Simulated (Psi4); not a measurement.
**AlGeNH4O (SMILES [NH2][GeH]1[O][AlH]1): TPSSh/6-31G(d) (spherical functions)**

Aim: the energy change on altering one bond length of AlGeNH4O at TPSSh/6-31G* (spherical functions), from 2 runs. Input form: a Python script.

Program for the calculation: Psi4 1.11.

1 further run of the same task is left out (set aside as unsound or not needed). Runs told in other sessions of the task aren't counted.

### 1 The molecule

AlGeNH4O: 8 atoms, total charge 0, spin state singlet. SMILES: `[NH2][GeH]1[O][AlH]1`. The shape is that of a PBE0-D4/def2-TZVP optimisation. This is one conformer, not always the lowest.

Bond lengths: N1–Ge2 1.822 Å, Ge2–O3 1.896 Å, Ge2–Al4 2.331 Å, O3–Al4 1.699 Å, N1–H5 1.009 Å, N1–H6 1.008 Å, Ge2–H7 1.543 Å, Al4–H8 1.577 Å. Some angles: N1–Ge2–O3 114.7°, N1–Ge2–Al4 126.9°, O3–Ge2–Al4 46.0°, Ge2–O3–Al4 80.7°, Ge2–Al4–O3 53.4°, N1–Ge2–H7 103.9°, O3–Ge2–H7 108.8°, Al4–Ge2–H7 128.4°, Ge2–N1–H5 116.8°, Ge2–N1–H6 117.5°.

### 2 A single-point energy at TPSSh/6-31G(d) (spherical functions)

Contents of algeh4no.xyz:

```xyz
8
AlGeH4NO
N     -1.000700     1.330400     0.514400
Ge     0.239100     0.000100     0.626900
O      1.177500    -0.346000    -0.983500
Al     0.431500    -1.856900    -0.769100
H     -0.662600     2.276400     0.611900
H     -1.682100     1.271200    -0.226100
H      1.237900     0.511900     1.685400
H      0.351700    -3.244100    -1.515600
```

Contents of job.py:

```python
import psi4

psi4.set_memory(2200000000)
psi4.set_num_threads(1)
psi4.core.set_output_file('algeh4no.out', False)

with open('algeh4no.xyz') as f:
    atoms = ''.join(f.readlines()[2:])
geom = psi4.geometry('0 1\n' + atoms + 'symmetry c1')

options = {'puream': True, 'e_convergence': 1e-09, 'd_convergence': 1e-08, 'scf_type': 'pk', 'dft_radial_points': 99, 'dft_spherical_points': 590}
psi4.set_options(options)

e, wfn = psi4.energy("tpssh/6-31G*", molecule=geom, return_wfn=True)
psi4.oeprop(wfn, "WIBERG_LOWDIN_INDICES", "QUADRUPOLE", "LOWDIN_CHARGES")
print(f'tpssh/6-31G* energy: {e:.10f} Eh')
```

Run with:

```
python job.py
```

algeh4no.out, shortened:

```text
[...]
  Running in c1 symmetry.
[...]
  Nuclear repulsion =  340.293350251446270
[...]
  Multiplicity = 1
[...]
  Nalpha       = 32
  Nbeta        = 32
[...]
    Number of basis functions: 86
[...]
   @RKS iter   1: -2449.76062506871040   -1.77420e+00   3.32264e-02 DIIS/ADIIS
[...]
   @RKS iter  14: -2451.51369106379479   -4.54747e-12   3.54740e-09 DIIS
[...]
    Orbital Energies [Eh]
    ---------------------
    Doubly Occupied:
       1A   -398.454783     2A    -55.924293     3A    -49.602133
       4A    -44.097968     5A    -44.096727     6A    -44.096384
       7A    -19.036805     8A    -14.244397     9A     -6.168313
      10A     -4.335398    11A     -4.332358    12A     -4.331327
      13A     -4.093651    14A     -2.640630    15A     -2.635990
      16A     -2.633213    17A     -1.152557    18A     -1.150582
      19A     -1.148107    20A     -1.146269    21A     -1.145225
      22A     -0.891381    23A     -0.816825    24A     -0.503966
      25A     -0.466159    26A     -0.393315    27A     -0.366174
      28A     -0.338842    29A     -0.318454    30A     -0.277287
      31A     -0.240603    32A     -0.206280
[...]
  @RKS Final Energy: -2451.51369106379479
   => Energetics <=
    Nuclear Repulsion Energy =            340.2933502514462702
    One-Electron Energy =               -4090.7165981394859955
    Two-Electron Energy =                1402.4621764926905598
    DFT Exchange-Correlation Energy =    -103.5526196684455300
    Empirical Dispersion Energy =           0.0000000000000000
    VV10 Nonlocal Energy =                  0.0000000000000000
    Total Energy =                      -2451.5136910637947949
[...]
 Multipole Moments:
 ------------------------------------------------------------------------------------
     Multipole            Electronic (a.u.)      Nuclear  (a.u.)        Total (a.u.)
 ------------------------------------------------------------------------------------
 L = 1.  Multiply by 2.5417464519 to convert [e a0] to [Debye]
 Dipole X            :          1.2765262           -1.7206821           -0.4441559
 Dipole Y            :         -0.9555128            0.7239704           -0.2315424
 Dipole Z            :          3.7159291           -3.7933523           -0.0774232
 Magnitude           :                                                    0.5068340
 L = 2.  Multiply by 1.3450342976 to convert [e a0^2] to [Debye ang]
 Quadrupole XX       :       -116.4752203           85.0297186          -31.4455017
 Quadrupole XY       :         81.3603827          -82.9999160           -1.6395334
[...]
```

On the terminal:

```text
tpssh/6-31G* energy: -2451.5136910638 Eh
```

Wall time 65 s (1 thread of Intel Xeon Platinum 8375C at 2.90GHz (Ice Lake), shared host); peak memory 1.4 GiB.

### 3 The distorted shape

Contents of run.py:

```python
import psi4

psi4.set_memory(2200000000)
psi4.set_num_threads(1)
psi4.core.set_output_file('run.log', False)

geom = psi4.geometry("""
0 1
N     -2.21051658     1.62022472     0.87994908
Ge     0.13236587    -0.89367794     1.09254327
O      1.90568486    -1.54771215    -1.95067168
Al     0.49594917    -4.40289935    -1.54551440
H     -1.25213253     4.30177255     1.15632342
H     -3.49817596     1.50835294    -0.51939312
H      2.01982432     0.07348389     3.09281837
H      0.34514903    -7.02432743    -2.95619495
units au
symmetry c1
no_reorient
no_com
""")

psi4.set_options({
    'basis': '6-31G*',
    'reference': 'rks',
    'puream': True,
    'e_convergence': 1e-09,
    'd_convergence': 1e-08,
    'scf_type': 'pk',
    'dft_radial_points': 99,
    'dft_spherical_points': 590,
})

E, wfn = psi4.energy('TPSSH', return_wfn=True)
psi4.oeprop(wfn, 'LOWDIN_CHARGES', 'QUADRUPOLE', 'DIPOLE', title='TPSSH')
print(f'total energy {E:.8f} hartree = {E * 27.211386:.5f} eV')
```

Run with:

```
python run.py
```

run.log, shortened:

```text
[...]
  Running in c1 symmetry.
[...]
  Nuclear repulsion =  337.797257385475746
[...]
  Multiplicity = 1
[...]
  Nalpha       = 32
  Nbeta        = 32
[...]
    Number of basis functions: 86
[...]
   @RKS iter   1: -2449.59364803907056   -1.78585e+00   3.34207e-02 DIIS/ADIIS
[...]
   @RKS iter  14: -2451.43441855977289   -4.54747e-12   2.47514e-09 DIIS
[...]
  @RKS Final Energy: -2451.43441855977289
   => Energetics <=
    Nuclear Repulsion Energy =            337.7972573854757457
    One-Electron Energy =               -4085.7055767522078895
    Two-Electron Energy =                1399.8956015287560604
    DFT Exchange-Correlation Energy =    -103.4217007217971798
    Empirical Dispersion Energy =           0.0000000000000000
    VV10 Nonlocal Energy =                  0.0000000000000000
    Total Energy =                      -2451.4344185597733485
[...]
 Multipole Moments:
 ------------------------------------------------------------------------------------
     Multipole            Electronic (a.u.)      Nuclear  (a.u.)        Total (a.u.)
 ------------------------------------------------------------------------------------
 L = 1.  Multiply by 2.5417464519 to convert [e a0] to [Debye]
 Dipole X            :         -8.4490863            8.0695747           -0.3795116
 Dipole Y            :         87.6135374          -88.0162278           -0.4026905
 Dipole Z            :         -6.3062114            6.1975213           -0.1086901
 Magnitude           :                                                    0.5639168
 L = 2.  Multiply by 1.3450342976 to convert [e a0^2] to [Debye ang]
 Quadrupole XX       :       -116.7706719           85.0198679          -31.7508040
 Quadrupole XY       :         93.0764852          -93.7775810           -0.7010958
[...]
```

The script printed:

```text
total energy -2451.43441856 hartree = -66706.92822 eV
```

Run time: 66 s. Hardware: 1 thread of Intel Xeon Platinum 8375C at 2.90GHz (Ice Lake), shared host; peak memory 1.4 GiB.

### 4 Outcome

At TPSSh/6-31G* (spherical functions):

| quantity | value |
| --- | --- |
| first shape: total energy | -2451.51369 Eh |
| first shape: dipole moment | 1.29 D |
| first shape: HOMO energy | -5.61 eV |
| first shape: LUMO energy | -1.52 eV |
| first shape: HOMO–LUMO gap | 4.09 eV |
| distorted shape: total energy | -2451.43442 Eh |
| distorted shape: dipole moment | 1.43 D |
| distorted shape: HOMO energy | -5.70 eV |
| distorted shape: LUMO energy | -1.90 eV |
| distorted shape: HOMO–LUMO gap | 3.80 eV |
| energy change with the N1–H5 bond stretched from 1.009 to 1.514 Å | 2.157 eV |

In words: With the N1–H5 bond stretched from 1.009 to 1.514 Å the energy rises by 2.16 eV (50 kcal/mol). The first shape isn't relaxed at this level, so the change isn't measured from a minimum. With no_com the log's rotational constants are taken about the origin, not the centre of mass, so they aren't the molecule's.
